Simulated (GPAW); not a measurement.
Crystal: NbSi.

```xyz
2
Lattice="0.0000 2.5738 2.5738 2.5738 0.0000 2.5738 2.5738 2.5738 0.0000" Properties=species:S:1:pos:R:3 pbc="T T T"
Nb    0.0000    0.0000    0.0000
Si    2.5738    2.5738    2.5738
```

The cell was built by a generator and needn't be a form met in nature.

- Program: GPAW 26.7.0
- Task: relaxation of cell and atoms
- Functional: BLYP
- Potentials or basis: PAW data sets generated in the run's folder for this functional
- Cutoff: 600 eV
- Basis: pw
- k mesh: 8 × 8 × 8
- Occupations: fermi-dirac, width 0.05 eV
- Spin: no spin polarisation

At the start: pressure 6.3 GPa; volume 17.05 Å³/atom.

**Question.** How do energy, volume and symmetry change on relaxing?

**Answer.** Over 3 steps the energy falls by 14.1 meV/atom and the volume is 17.79 Å³/atom (+4.3 %); space group Fm-3m (No. 225, to 0.05 Å).

Step by step:
```tsv
step	energy change (eV)	largest force (eV/Å)	pressure (GPa)	volume (Å³)
1	0.0000	0.0000	6.26	34.10
2	-0.0157	0.0000	4.09	34.59
3	-0.0281	0.0000	0.17	35.57
```

Final structure:
```yaml
crystal:
  lattice:
    - [0.00000, 2.61030, 2.61030]
    - [2.61030, 0.00000, 2.61030]
    - [2.61030, 2.61030, 0.00000]
  atoms:
    - { symbol: Nb, position: [0.00000, 0.00000, 0.00000] }
    - { symbol: Si, position: [0.50000, 0.50000, 0.50000] }
```

Caveat: the real-space grid changes only in steps as the cell moves.

The BLYP cell relaxation behind this (2 atoms in its input) took 42 s on one thread of Arm Neoverse V1. The host was shared with other jobs.
